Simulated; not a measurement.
# Zr2Al3: which structure is lowest, part 2 of 4

Aim: relax 2 candidate structures of Zr2Al3 by the same steps and rank them by energy.

DFT PBE, scalar-relativistic, plane waves, PAW. Earlier steps stand in the parts before.

### 4 Full relaxation (candidate A)

Contents of input.yaml:

```yaml
crystal:
  lattice:
    - [2.2382452139, 1.2922514768, 5.5330738032]
    - [-2.2382452139, 1.2922514768, 5.5330738032]
    - [0.0, -2.5845029536, 5.5330738032]
  atoms:
    - { symbol: Zr, position: [0.4018801907, 0.4018801907, 0.4018801907] }
    - { symbol: Zr, position: [0.5981198093, 0.5981198093, 0.5981198093] }
    - { symbol: Al, position: [0.0, 0.0, 0.0] }
    - { symbol: Al, position: [0.1707501218, 0.1707501218, 0.1707501218] }
    - { symbol: Al, position: [0.8292498782, 0.8292498782, 0.8292498782] }
basis:
  ecutwfc: 420
kpoints:
  mp_grid: { grid: [12, 12, 12] }
hamiltonian:
  xc: pbe
scf:
  occupations: { method: gaussian, width: 0.1 }
output:
  forces: true
  stress: true
  eigenvalues: true
relax:
  adjacent_minimum: "off"
  f_tol: 0.01
  max_steps: 80
  cell: { stress_tol: 0.05 }
```

On the command line:

```bash
$ dft run input.yaml --threads 1 --pin off --max-ram 2560MiB --backend cpu --events-out ev --progress --plain --runs-dir out
```

The log of the run:

```text
Warning: RAYON_NUM_THREADS=1 ignored (pool sized by the plan → 1); use --threads N
Engine: dft, x86_64-unknown-linux-gnu
Pseudopotentials: kind: paw
Pseudopotential: Zr, paw, valence charge 12, recommended cutoff 420 eV (normal), Zr.paw
Pseudopotential: Al, paw, valence charge 3, recommended cutoff 420 eV (normal), Al.paw
Functional definition: PBE
  parameter kappa = 0.804
  parameter beta = 0.06672455060314922
  exchange = pbe_x(kappa = kappa, mu = beta*pi^2/3)
  correlation = pbe_c(beta = beta)
Crystal: 5 atoms, lattice volume = 96.022 Å³
Basis set: ecut = 420 eV, 1897 PW (Γ), exchange–correlation on 90×90×90 points (8 copies of the dense FFT grid, shifted against one another)
Bands: 22, of which v1, the nominal top of the filled ones, is band 17 counted from 1 (16 counted from 0)
Symmetry: 12 space group operations
Space group: R-3m (ITA 166), of the structure as read, at distance tolerance 4.6e-5 Å
k-points: 189 of 1728
Non-local potential: Zr, projectors of the file, l = 0: 3, l = 1: 2, l = 2: 2, l = 3: 2
Non-local potential: Al, projectors of the file, l = 0: 2, l = 1: 2, l = 2: 1
PAW form: soft (Blöchl's): semilocal exchange-correlation on the pseudo side does not see the compensation charge
PAW one-centre angular grid: Zr, 590 points (default); XC on 64 Gauss nodes
PAW one-centre angular grid: Al, 110 points (default); XC on 64 Gauss nodes
Initial density: superposition of atomic densities (neutral atoms: chi_scale 0, normalization atom), corrected by the library's trained network
Initial wavefunctions: pseudopotential atomic-orbital guess
Functional: x = pbe(κ = 0.804, μ = 0.2195149727645171), c = pbe(β = 0.06672455060314922)
SCF iter   1: F=—  HF=-9981.758734 eV  |F-HF|=—  |Δ(HF+E_count)|=         —  Δρ=3.00e-3  dr2=1.74e-2  ethr=1.77e-3  ⟨swp⟩=5.8  Hψ=21091  notcnv=0
preconditioner: auto → Kerker (q_TF=auto, 2.283 Å⁻¹)  [metal: Δε(μ)=0.003 eV  Ē_g=4.649 eV  σ=0.100 eV  W_gap=0.01  n_scr=22 (ndim 8)  ℏωp=15.6 eV  f_vac=0.000  D(μ)=3.35/eV (n_scr^D=28)]
SCF iter   2: F=—  HF=-9981.755778 eV  |F-HF|=—  |Δ(HF+E_count)|=   2.96e-3  Δρ=1.84e-3  dr2=6.34e-3  ethr=5.26e-5  ⟨swp⟩=1.0  Hψ=5670  notcnv=0
SCF iter   3: F=—  HF=-9981.754161 eV  |F-HF|=—  |Δ(HF+E_count)|=   1.62e-3  Δρ=2.60e-4  dr2=7.23e-5  ethr=1.92e-5  ⟨swp⟩=2.0  Hψ=5575  notcnv=0
SCF iter   4: F=—  HF=-9981.754216 eV  |F-HF|=—  |Δ(HF+E_count)|=   5.49e-5  Δρ=5.69e-5  dr2=3.11e-6  ethr=2.19e-7  ⟨swp⟩=2.0  Hψ=6847  notcnv=0
SCF iter   5: F=—  HF=-9981.754216 eV  |F-HF|=—  |Δ(HF+E_count)|=   8.30e-9  Δρ=1.41e-5  dr2=2.64e-7  ethr=9.43e-9  ⟨swp⟩=2.2  Hψ=5515  notcnv=0
SCF iter   6: F=-9981.754216 eV  HF=-9981.754216 eV  |F-HF|=1.79e-9  |Δ(HF+E_count)|=   3.46e-9  Δρ=2.17e-6  dr2=5.68e-9  ethr=3.03e-10  ⟨swp⟩=7.3  Hψ=16895  notcnv=0
SCF 1 converged in 6 iterations: F = -9981.754216 eV  dr2 = 5.68e-9
relax step   1: F+E_penalty+E_count = -9981.75421592 eV  Δ(F+E_penalty+E_count) = +0.000e0 eV  max|allowed force component| = 6.378e-2 eV/Å  Δτ_max = 0.0000 Å  P = +0.117 GPa  Ω = 96.022 Å³  (6 SCF iters, dr2 threshold 1.00e-7 eV, accepted)
Crystal: 5 atoms, lattice volume = 95.790 Å³
Basis set: ecut = 420 eV, 1873 PW (Γ), exchange–correlation on 90×90×90 points (8 copies of the dense FFT grid, shifted against one another)
Initial density: handed on by an earlier stage of this run
Initial wavefunctions: those handed on with the density
iter 1 solved again at ethr=4.51e-5 eV; its pass at ethr=3.10e-3 eV (dr2=1.49e-2 eV) is discarded
SCF iter   1: F=—  HF=-9981.759944 eV  |F-HF|=—  |Δ(HF+E_count)|=         —  Δρ=2.19e-3  dr2=1.57e-2  ethr=4.51e-5  ⟨swp⟩=1.7  Hψ=22550  notcnv=0
preconditioner: auto → Kerker (q_TF=auto, 2.284 Å⁻¹)  [metal: Δε(μ)=0.009 eV  Ē_g=4.660 eV  σ=0.100 eV  W_gap=0.05  n_scr=20 (ndim 8)  ℏωp=15.6 eV  f_vac=0.000  D(μ)=3.23/eV (n_scr^D=22)]
SCF iter   2: F=—  HF=-9981.757683 eV  |F-HF|=—  |Δ(HF+E_count)|=   2.26e-3  Δρ=1.31e-3  dr2=5.93e-3  ethr=4.51e-5  ⟨swp⟩=1.0  Hψ=4159  notcnv=0
SCF iter   3: F=—  HF=-9981.756321 eV  |F-HF|=—  |Δ(HF+E_count)|=   1.36e-3  Δρ=1.20e-4  dr2=1.39e-5  ethr=1.80e-5  ⟨swp⟩=2.0  Hψ=5415  notcnv=0
SCF iter   4: F=—  HF=-9981.756396 eV  |F-HF|=—  |Δ(HF+E_count)|=   7.46e-5  Δρ=2.93e-5  dr2=1.22e-6  ethr=1.52e-9  ⟨swp⟩=7.4  Hψ=20898  notcnv=0
SCF iter   5: F=-9981.756396 eV  HF=-9981.756396 eV  |F-HF|=2.28e-8  |Δ(HF+E_count)|=   2.95e-7  Δρ=5.99e-6  dr2=5.78e-8  ethr=1.52e-9  ⟨swp⟩=4.0  Hψ=12809  notcnv=0
SCF 2 converged in 5 iterations: F = -9981.756396 eV  dr2 = 5.78e-8
relax step   2: F+E_penalty+E_count = -9981.75639565 eV  Δ(F+E_penalty+E_count) = -2.180e-3 eV  max|allowed force component| = 1.663e-1 eV/Å  Δτ_max = 0.0189 Å  P = +0.226 GPa  Ω = 95.790 Å³  energy of the carried Pulay correction = +5.759e-5 eV  (5 SCF iters, dr2 threshold 5.00e-7 eV, accepted)
Crystal: 5 atoms, lattice volume = 95.690 Å³
Basis set: ecut = 420 eV, 1855 PW (Γ), exchange–correlation on 90×90×90 points (8 copies of the dense FFT grid, shifted against one another)
iter 1 solved again at ethr=1.03e-5 eV; its pass at ethr=3.10e-3 eV (dr2=3.41e-3 eV) is discarded
SCF iter   1: F=—  HF=-9981.761490 eV  |F-HF|=—  |Δ(HF+E_count)|=         —  Δρ=1.07e-3  dr2=3.49e-3  ethr=1.03e-5  ⟨swp⟩=1.2  Hψ=23398  notcnv=0
preconditioner: auto → Kerker (q_TF=auto, 2.285 Å⁻¹)  [metal: Δε(μ)=0.002 eV  Ē_g=4.648 eV  σ=0.100 eV  W_gap=0.01  n_scr=20 (ndim 8)  ℏωp=15.7 eV  f_vac=0.000  D(μ)=3.25/eV (n_scr^D=22)]
SCF iter   2: F=—  HF=-9981.760977 eV  |F-HF|=—  |Δ(HF+E_count)|=   5.13e-4  Δρ=6.02e-4  dr2=1.17e-3  ethr=1.03e-5  ⟨swp⟩=1.1  Hψ=4178  notcnv=0
SCF iter   3: F=—  HF=-9981.760725 eV  |F-HF|=—  |Δ(HF+E_count)|=   2.52e-4  Δρ=7.84e-5  dr2=1.62e-5  ethr=3.53e-6  ⟨swp⟩=2.0  Hψ=5457  notcnv=0
SCF iter   4: F=—  HF=-9981.760795 eV  |F-HF|=—  |Δ(HF+E_count)|=   7.03e-5  Δρ=2.20e-5  dr2=5.12e-7  ethr=4.91e-8  ⟨swp⟩=2.0  Hψ=5631  notcnv=0
SCF iter   5: F=-9981.760795 eV  HF=-9981.760795 eV  |F-HF|=1.26e-8  |Δ(HF+E_count)|=   1.31e-7  Δρ=4.74e-6  dr2=3.12e-8  ethr=1.52e-9  ⟨swp⟩=4.6  Hψ=15362  notcnv=0
SCF 3 converged in 5 iterations: F = -9981.760795 eV  dr2 = 3.12e-8
relax step   3: F+E_penalty+E_count = -9981.76079516 eV  Δ(F+E_penalty+E_count) = -4.400e-3 eV  max|allowed force component| = 5.253e-2 eV/Å  Δτ_max = 0.0153 Å  P = +0.119 GPa  Ω = 95.690 Å³  energy of the carried Pulay correction = +8.245e-5 eV  (5 SCF iters, dr2 threshold 5.00e-7 eV, accepted)
Crystal: 5 atoms, lattice volume = 95.740 Å³
iter 1 solved again at ethr=3.65e-6 eV; its pass at ethr=3.10e-3 eV (dr2=1.21e-3 eV) is discarded
SCF iter   1: F=—  HF=-9981.762785 eV  |F-HF|=—  |Δ(HF+E_count)|=         —  Δρ=7.22e-4  dr2=1.25e-3  ethr=3.65e-6  ⟨swp⟩=2.0  Hψ=23341  notcnv=0
preconditioner: auto → Kerker (q_TF=auto, 2.285 Å⁻¹)  [metal: Δε(μ)=0.008 eV  Ē_g=4.639 eV  σ=0.100 eV  W_gap=0.04  n_scr=20 (ndim 8)  ℏωp=15.6 eV  f_vac=0.000  D(μ)=3.24/eV (n_scr^D=22)]
SCF iter   2: F=—  HF=-9981.762578 eV  |F-HF|=—  |Δ(HF+E_count)|=   2.07e-4  Δρ=4.00e-4  dr2=3.50e-4  ethr=3.65e-6  ⟨swp⟩=1.6  Hψ=4460  notcnv=0
SCF iter   3: F=—  HF=-9981.762501 eV  |F-HF|=—  |Δ(HF+E_count)|=   7.76e-5  Δρ=8.88e-5  dr2=1.65e-5  ethr=1.06e-6  ⟨swp⟩=2.1  Hψ=5182  notcnv=0
SCF iter   4: F=—  HF=-9981.762565 eV  |F-HF|=—  |Δ(HF+E_count)|=   6.39e-5  Δρ=1.64e-5  dr2=3.01e-7  ethr=5.00e-8  ⟨swp⟩=2.0  Hψ=5419  notcnv=0
SCF iter   5: F=-9981.762565 eV  HF=-9981.762565 eV  |F-HF|=4.43e-9  |Δ(HF+E_count)|=   7.26e-8  Δρ=3.48e-6  dr2=1.39e-8  ethr=5.23e-10  ⟨swp⟩=4.7  Hψ=14368  notcnv=0
SCF 4 converged in 5 iterations: F = -9981.762565 eV  dr2 = 1.39e-8
relax step   4: F+E_penalty+E_count = -9981.76256451 eV  Δ(F+E_penalty+E_count) = -1.769e-3 eV  max|allowed force component| = 2.395e-2 eV/Å  Δτ_max = 0.0224 Å  P = -0.143 GPa  Ω = 95.740 Å³  energy of the carried Pulay correction = +7.005e-5 eV  (5 SCF iters, dr2 threshold 1.72e-7 eV, accepted)
Crystal: 5 atoms, lattice volume = 95.452 Å³
iter 1 solved again at ethr=2.59e-7 eV; its pass at ethr=3.10e-3 eV (dr2=8.56e-5 eV) is discarded
SCF iter   1: F=—  HF=-9981.762898 eV  |F-HF|=—  |Δ(HF+E_count)|=         —  Δρ=2.11e-4  dr2=9.31e-5  ethr=2.59e-7  ⟨swp⟩=2.4  Hψ=22243  notcnv=0
preconditioner: auto → Kerker (q_TF=auto, 2.286 Å⁻¹)  [metal: Δε(μ)=0.007 eV  Ē_g=4.652 eV  σ=0.100 eV  W_gap=0.04  n_scr=20 (ndim 8)  ℏωp=15.7 eV  f_vac=0.000  D(μ)=3.23/eV (n_scr^D=22)]
SCF iter   2: F=—  HF=-9981.762875 eV  |F-HF|=—  |Δ(HF+E_count)|=   2.25e-5  Δρ=1.23e-4  dr2=2.77e-5  ethr=2.59e-7  ⟨swp⟩=1.6  Hψ=4652  notcnv=0
SCF iter   3: F=—  HF=-9981.762939 eV  |F-HF|=—  |Δ(HF+E_count)|=   6.38e-5  Δρ=2.49e-5  dr2=8.84e-7  ethr=8.39e-8  ⟨swp⟩=2.0  Hψ=5555  notcnv=0
SCF iter   4: F=-9981.762939 eV  HF=-9981.762939 eV  |F-HF|=6.38e-9  |Δ(HF+E_count)|=   2.63e-7  Δρ=4.21e-6  dr2=1.63e-8  ethr=1.91e-10  ⟨swp⟩=3.0  Hψ=15672  notcnv=0
SCF 5 converged in 4 iterations: F = -9981.762939 eV  dr2 = 1.63e-8
relax step   5: F+E_penalty+E_count = -9981.76293880 eV  Δ(F+E_penalty+E_count) = -3.743e-4 eV  max|allowed force component| = 1.171e-2 eV/Å  Δτ_max = 0.0082 Å  P = +0.112 GPa  Ω = 95.452 Å³  energy of the carried Pulay correction = +1.418e-4 eV  (4 SCF iters, dr2 threshold 6.31e-8 eV, accepted)
Crystal: 5 atoms, lattice volume = 95.481 Å³
iter 1 solved again at ethr=3.99e-7 eV; its pass at ethr=3.10e-3 eV (dr2=1.32e-4 eV) is discarded
SCF iter   1: F=—  HF=-9981.763053 eV  |F-HF|=—  |Δ(HF+E_count)|=         —  Δρ=2.81e-4  dr2=1.46e-4  ethr=3.99e-7  ⟨swp⟩=2.0  Hψ=23195  notcnv=0
preconditioner: auto → Kerker (q_TF=auto, 2.286 Å⁻¹)  [metal: Δε(μ)=0.002 eV  Ē_g=4.648 eV  σ=0.100 eV  W_gap=0.01  n_scr=20 (ndim 8)  ℏωp=15.7 eV  f_vac=0.000  D(μ)=3.21/eV (n_scr^D=22)]
SCF iter   2: F=—  HF=-9981.763028 eV  |F-HF|=—  |Δ(HF+E_count)|=   2.52e-5  Δρ=1.56e-4  dr2=4.05e-5  ethr=3.99e-7  ⟨swp⟩=2.2  Hψ=5158  notcnv=0
SCF iter   3: F=—  HF=-9981.763085 eV  |F-HF|=—  |Δ(HF+E_count)|=   5.66e-5  Δρ=3.29e-5  dr2=1.58e-6  ethr=1.23e-7  ⟨swp⟩=2.0  Hψ=5311  notcnv=0
SCF iter   4: F=-9981.763084 eV  HF=-9981.763084 eV  |F-HF|=4.39e-9  |Δ(HF+E_count)|=   3.33e-7  Δρ=4.62e-6  dr2=1.76e-8  ethr=1.47e-10  ⟨swp⟩=3.1  Hψ=16140  notcnv=0
SCF 6 converged in 4 iterations: F = -9981.763084 eV  dr2 = 1.76e-8
relax step   6: F+E_penalty+E_count = -9981.76308433 eV  Δ(F+E_penalty+E_count) = -1.455e-4 eV  max|allowed force component| = 8.912e-4 eV/Å  Δτ_max = 0.0086 Å  P = +0.006 GPa  Ω = 95.481 Å³  energy of the carried Pulay correction = +1.346e-4 eV  (4 SCF iters, dr2 threshold 4.86e-8 eV, accepted)
Initial wavefunctions: pseudopotential atomic-orbital guess (no wavefunctions were taken with the density)
iter 1 solved again at ethr=4.96e-8 eV; its pass at ethr=3.10e-3 eV (dr2=1.64e-5 eV) is discarded
SCF iter   1: F=—  HF=-9981.762994 eV  |F-HF|=—  |Δ(HF+E_count)|=         —  Δρ=2.63e-5  dr2=7.25e-8  ethr=4.96e-8  ⟨swp⟩=3.0  Hψ=34088  notcnv=0
preconditioner: auto → Kerker (q_TF=auto, 2.286 Å⁻¹)  [metal: Δε(μ)=0.001 eV  Ē_g=4.649 eV  σ=0.100 eV  W_gap=0.01  n_scr=20 (ndim 8)  ℏωp=15.7 eV  f_vac=0.000  D(μ)=3.21/eV (n_scr^D=22)]
SCF iter   2: F=—  HF=-9981.763057 eV  |F-HF|=—  |Δ(HF+E_count)|=   6.37e-5  Δρ=1.37e-5  dr2=2.20e-8  ethr=2.20e-10  ⟨swp⟩=2.2  Hψ=5555  notcnv=0
SCF iter   3: F=—  HF=-9981.763057 eV  |F-HF|=—  |Δ(HF+E_count)|=   1.78e-7  Δρ=6.62e-7  dr2=4.31e-10  ethr=6.65e-11  ⟨swp⟩=2.0  Hψ=6163  notcnv=0
SCF iter   4: F=-9981.763057 eV  HF=-9981.763057 eV  |F-HF|=5.46e-12  |Δ(HF+E_count)|=  1.82e-11  Δρ=1.80e-7  dr2=3.25e-11  ethr=1.00e-12  ⟨swp⟩=4.8  Hψ=16423  notcnv=0
SCF 7 converged in 4 iterations: F = -9981.763057 eV  dr2 = 3.25e-11
relax step   7: F+E_penalty+E_count = -9981.76305735 eV  Δ(F+E_penalty+E_count) = +2.698e-5 eV  max|allowed force component| = 1.044e-3 eV/Å  Δτ_max = 0.0000 Å  P = +0.005 GPa  Ω = 95.481 Å³  stress off target by 1.10e-2 GPa  SCF on the basis re-selected at this cell (its energy is not comparable with the rows above)  (4 SCF iters)
basis re-selected at this cell: Δ(F+E_penalty+E_count) = +2.698e-5 eV, ΔP = -0.001 GPa vs the last step (what re-selecting the basis moved, of the pressure what is left beyond the Pulay correction that the steps carried, after the strain that the cell walked since its last selection, with what the two solves' SCF thresholds leave and, on support functions, any second-order correction that the steps lacked; it is no measure of the basis error at this ecutwfc). This SCF's stress stands 1.10e-2 GPa from its target on what of the cell is left free (relax.cell.stress_tol is 5.00e-2 GPa) and its largest allowed force component is 1.04e-3 eV/Å (relax.f_tol is 1.00e-2 eV/Å): within both
SCF converged after 4 iterations
Free energy (F): -9981.763057 eV
Harris-Foulkes:  -9981.763057 eV  (|F-HF|=5.46e-12)
Internal energy: -9981.746993 eV  (E = F + TS)
E sigma→0 (E₀):  -9981.755025 eV
Entropy (-TS):   -0.016064 eV (-3.213 meV/atom)
Fermi energy:    10.816877 eV
--- Per-component energies (eV) ---
  E_band       = -216.668894
  E_kinetic    = 734.272310
  E_local      = -1624.262982  (includes V_loc(G=0)·N_el)
  E_nonlocal   = 191.916778
  E_hartree    = 561.345909
  E_xc         = -442.646876
  E_vxc        = -468.886267  (∫ρ·V_xc dr)
  E_paw        = -7310.847070  (= ΣΔE_a)
  E_vpaw       = -172.400516  (= ΣTr[D̂ρ^β])
  E_aug_tail   = 0.000043  (compensation charges beyond the density's cutoff)
  E_ewald      = -2091.525105
  E_smearing   = -0.016064  (= −TS)
  E_closure    = 0.000000  (closes the sum)
  Σ components = -9981.763057   (vs F -9981.763057, Δ=0.00e0)
--- Forces (eV/Å), atoms counted from 1 ---
  atom   1  Zr     0.00000000     0.00000000     0.00024584
  atom   2  Zr    -0.00000000    -0.00000000    -0.00024584
  atom   3  Al    -0.00000000     0.00000000    -0.00000000
  atom   4  Al     0.00000000    -0.00000000     0.00104442
  atom   5  Al    -0.00000000     0.00000000    -0.00104442
  max |Σ_I F_I| component: 9.25e-18 eV/Å
--- Stress (GPa, compression-positive) ---
        0.002602       0.000000       0.000000
        0.000000       0.002602      -0.000000
        0.000000      -0.000000       0.010967
  P = ⅓ Tr σ = 0.0054 GPa (0.054 kbar)
--- Band table (eV; the first three rows and the last of 189) ---
  k-point 0: bands = ["-38.1059", "-38.0492", "-16.2887", "-16.1974", "-16.1974", "-16.1410", "-16.1410", "-15.8653", "1.6974", "6.5130", "6.9940", "8.6677", "8.6677", "8.8394", "8.8394", "10.5140", "10.5140", "11.1909", "11.3430", "11.6759", "11.6759", "13.5290"]
  k-point 1: bands = ["-38.1053", "-38.0497", "-16.2880", "-16.2020", "-16.1993", "-16.1401", "-16.1388", "-15.8670", "1.7769", "6.4827", "7.0372", "8.3316", "8.5490", "8.8499", "8.9992", "10.1681", "10.5581", "11.4274", "11.5584", "11.6958", "11.9736", "13.6576"]
  k-point 2: bands = ["-38.1034", "-38.0513", "-16.2864", "-16.2141", "-16.2041", "-16.1378", "-16.1327", "-15.8718", "2.0110", "6.3789", "7.1786", "7.6240", "8.4143", "8.8424", "9.2482", "9.8252", "10.6852", "11.3933", "11.7470", "11.9596", "12.7960", "13.9765"]
  k-point 188: bands = ["-38.0813", "-38.0740", "-16.2297", "-16.2297", "-16.1393", "-16.1081", "-16.1081", "-16.0213", "2.5215", "3.8522", "7.9537", "7.9537", "9.1257", "9.5110", "9.5110", "10.9661", "10.9661", "10.9989", "12.1992", "12.1992", "12.4880", "13.5859"]
--- Relaxed structure (6 steps of the walk, 6 accepted, 1 SCFs on fresh bases) ---
  F+E_penalty+E_count = -9981.76305735 eV   max|allowed force component| = 1.044e-3 eV/Å   (the final SCF, on the basis selected at the relaxed cell)
  cell:  # Å, volume = 95.4810 Å³
    - [2.258811088978242, 1.3041251902700999, 5.402150237563123]
    - [-2.258811088978242, 1.3041251902700999, 5.402150237563123]
    - [6.0959609905658114e-34, -2.6082503805402, 5.402150237563123]
  atoms:
    - { symbol: Zr, position: [0.40160236859053006, 0.40160236859053006, 0.4016023685905301] }
    - { symbol: Zr, position: [0.5983976314094699, 0.5983976314094699, 0.5983976314094699] }
    - { symbol: Al, position: [-4.1802526351592465e-20, -4.180252635159244e-20, -4.1802526351592604e-20] }
    - { symbol: Al, position: [0.1743193738215856, 0.1743193738215856, 0.1743193738215856] }
    - { symbol: Al, position: [0.8256806261784144, 0.8256806261784144, 0.8256806261784144] }
```

Run time: 1.8 min. Hardware: 1 thread of Intel Xeon at 2.80GHz (Skylake/Cascade Lake), shared host; peak memory 0.7 GiB.

Step by step:

| step | E - E(step 1) (eV/cell) | largest force component (eV/Å) | pressure (GPa) | volume (Å³) |
| --- | --- | --- | --- | --- |
| 1 | 0.0000 | 0.0638 | 0.12 | 96.02 |
| 2 | -0.0022 | 0.1663 | 0.23 | 95.79 |
| 3 | -0.0066 | 0.0525 | 0.12 | 95.69 |
| 4 | -0.0083 | 0.0240 | -0.14 | 95.74 |
| 5 | -0.0087 | 0.0117 | 0.11 | 95.45 |
| 6 | -0.0089 | 0.0009 | 0.01 | 95.48 |
| 7 | -0.0088 | 0.0010 | 0.01 | 95.48 |

Step 1 is the start. Step 7 repeats the geometry before it on a plane-wave basis chosen anew for that cell, so its energy need not be comparable with the rows above.

Lengths and angles in the start's conventional setting:

|  | before | after | change |
| --- | --- | --- | --- |
| a (Å) | 4.476 | 4.518 | +0.9 % |
| b (Å) | 4.476 | 4.518 | +0.9 % |
| c (Å) | 16.599 | 16.206 | -2.4 % |
| volume (Å³/atom) | 19.20 | 19.10 | -0.6 % |
| shortest distance (Å) | 2.588 | 2.620 | +1.2 % |
| space group (0.01 Å) | R-3m | R-3m | same |

Forces and stress were held to the start's 12 operations: a distortion of lower symmetry was not tested.

### 5 Candidate B: A-type sesquioxide type (P-3m1, No. 164)

Symmetry: P-3m1, No. 164, trigonal system. The conventional cell has a = 4.086 Å, b = 4.086 Å, c = 6.357 Å, α = 90.00°, β = 90.00°, γ = 120.00°. Around Zr (site symmetry 3m) lie 7 Al at 2.46 to 2.83 Å. Around Al (site symmetry -3m) lie 6 Zr at 2.83 Å. Around Al (site symmetry 3m) lie 4 Zr at 2.46 to 2.54 Å.

```
Zr Al
1.0
     4.08621    0.00000    0.00000
    -2.04311    3.53876    0.00000
     0.00000    0.00000    6.35748
Zr Al
2 3
Direct
  0.33333 0.66667 0.24500
  0.66667 0.33333 0.75500
  0.00000 0.00000 0.00000
  0.33333 0.66667 0.64500
  0.66667 0.33333 0.35500
```

### 6 Quick check of gap, pressure and forces (candidate B)

Contents of input.yaml:

```yaml
crystal:
  lattice:
    - [4.0862121145, 0.0, 0.0]
    - [-2.0431060572, 3.5387634964, 0.0]
    - [0.0, 0.0, 6.3574822999]
  atoms:
    - { symbol: Zr, position: [0.3333333333, 0.6666666667, 0.245] }
    - { symbol: Zr, position: [0.6666666667, 0.3333333333, 0.755] }
    - { symbol: Al, position: [0.0, 0.0, 0.0] }
    - { symbol: Al, position: [0.3333333333, 0.6666666667, 0.645] }
    - { symbol: Al, position: [0.6666666667, 0.3333333333, 0.355] }
basis:
  ecutwfc: 420
kpoints:
  mp_grid: { grid: [6, 6, 4] }
hamiltonian:
  xc: pbe
scf:
  occupations: { method: gaussian, width: 0.1 }
  lower_state_search: "off"
output:
  forces: true
  stress: true
  eigenvalues: true
```

On the command line:

```bash
$ dft run input.yaml --threads 1 --pin off --max-ram 2560MiB --backend cpu --events-out ev --progress --plain --runs-dir out
```

The log of the run (excerpt; [...] marks lines left out):

```text
Warning: RAYON_NUM_THREADS=1 ignored (pool sized by the plan → 1); use --threads N
[...]
Pseudopotentials: kind: paw
Pseudopotential: Zr, paw, valence charge 12, recommended cutoff 420 eV (normal), Zr.paw
Pseudopotential: Al, paw, valence charge 3, recommended cutoff 420 eV (normal), Al.paw
Functional definition: PBE
[...]
Crystal: 5 atoms, lattice volume = 91.930 Å³
[...]
  atom   2  Zr     0.00000000    -0.00000000     3.51626315
  atom   3  Al     0.00000000    -0.00000000     0.00000000
  atom   4  Al    -0.00000000     0.00000000    -0.01769815
  atom   5  Al    -0.00000000    -0.00000000     0.01769815
[...]
--- Stress (GPa, compression-positive) ---
       28.226047       0.000000       0.000000
        0.000000      28.226047       0.000000
        0.000000       0.000000       6.507634
  P = ⅓ Tr σ = 20.9866 GPa (209.866 kbar)
--- Band table (eV; the first three rows and the last of 24) ---
[... band rows left out ...]
[...]
```

Wall time 2.3 s (1 thread of Intel Xeon at 2.80GHz (Skylake/Cascade Lake), shared host); peak memory 0.41 GiB.

The probe gives pressure 21.0 GPa, largest force 3.52 eV/Å, gap on this mesh none (metal). With stress or forces this large, a rough relaxation on a coarse mesh goes ahead of the careful one.

(Part 2 of 4 ends here.)
